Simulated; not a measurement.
# NiS: the cost of one run

Computed with an electronic-structure code (DFT PBE, scalar-relativistic, plane waves, PAW, unless a step's input says otherwise).

19 further runs of the same task are left out: 19 set aside as unsound or not needed.

## Step 1: The system as given

The structure is hexagonal, space group P6_3mc (No. 186). The conventional cell has a = 3.446 Å, b = 3.446 Å, c = 5.405 Å, α = 90.00°, β = 90.00°, γ = 120.00°. Ni (site symmetry 3m) is surrounded by 6 S at 2.33 to 2.48 Å. Around S (site symmetry 3m) lie 6 Ni at 2.33 to 2.48 Å.

As a file:

```cif
data_structure
_symmetry_space_group_name_H-M 'P 1'
_symmetry_Int_Tables_number 1
_cell_length_a 3.4456
_cell_length_b 3.4456
_cell_length_c 5.4050
_cell_angle_alpha 90.000
_cell_angle_beta 90.000
_cell_angle_gamma 120.000
_cell_volume 55.57
loop_
_atom_site_label
_atom_site_type_symbol
_atom_site_fract_x
_atom_site_fract_y
_atom_site_fract_z
_atom_site_occupancy
Ni1 Ni 0.00000 0.00000 0.00000 1
Ni2 Ni 0.00000 0.00000 0.50000 1
S1 S 0.33333 0.66667 0.27500 1
S2 S 0.66667 0.33333 0.77500 1
```

The structure comes from the Crystallography Open Database.

## Step 8: The grid

The energy is mapped over volume and a fixed ferromagnetic moment.

First coordinate, volume per atom: 7 values from 11.77 to 14.98 Å³. Second coordinate, total spin moment of the cell, held fixed: 9 values from 0.00 to 2.00 μB.

Nothing else is relaxed (shape and fractional coordinates fixed). Points are written as (first, second).

(The set-up runs are not shown.)

## Step 9: Grid point (11.77 Å³, 2.00 μB)

Contents of input.yaml:

```yaml
crystal:
  lattice:
    - [3.3063968643, 0.0, 0.0]
    - [-1.6531984322, 2.8634236795, 0.0]
    - [0.0, 0.0, 4.9740087262]
  atoms:
    - { symbol: Ni, position: [0.0, 0.0, 0.0125], spin: 1.0 }
    - { symbol: Ni, position: [0.0, 0.0, 0.5125], spin: 1.0 }
    - { symbol: S, position: [0.3333333333, 0.6666666667, 0.2625] }
    - { symbol: S, position: [0.6666666667, 0.3333333333, 0.7625] }
basis:
  ecutwfc: 520.0
kpoints:
  mp_grid: { grid: [15, 15, 8] }
hamiltonian:
  xc: pbe
scf:
  occupations: { method: gaussian, width: 0.15 }
  lower_state_search: "off"
output:
  forces: true
  stress: true
  eigenvalues: true
  populations: true
magnetization:
  spin_polarized: true
  initial_magnetization: 2.0
  spin_locking: { lock_magnetization: hard }
```

On the command line:

```
$ dft run input.yaml --threads 4 --pin off --max-ram 8192MiB --backend cpu --events-out ev --progress --plain --runs-dir out
```

What time and memory should one allow on 4 threads of Arm Neoverse V1, shared host?

About 11 s, with a peak of 0.63 GiB.
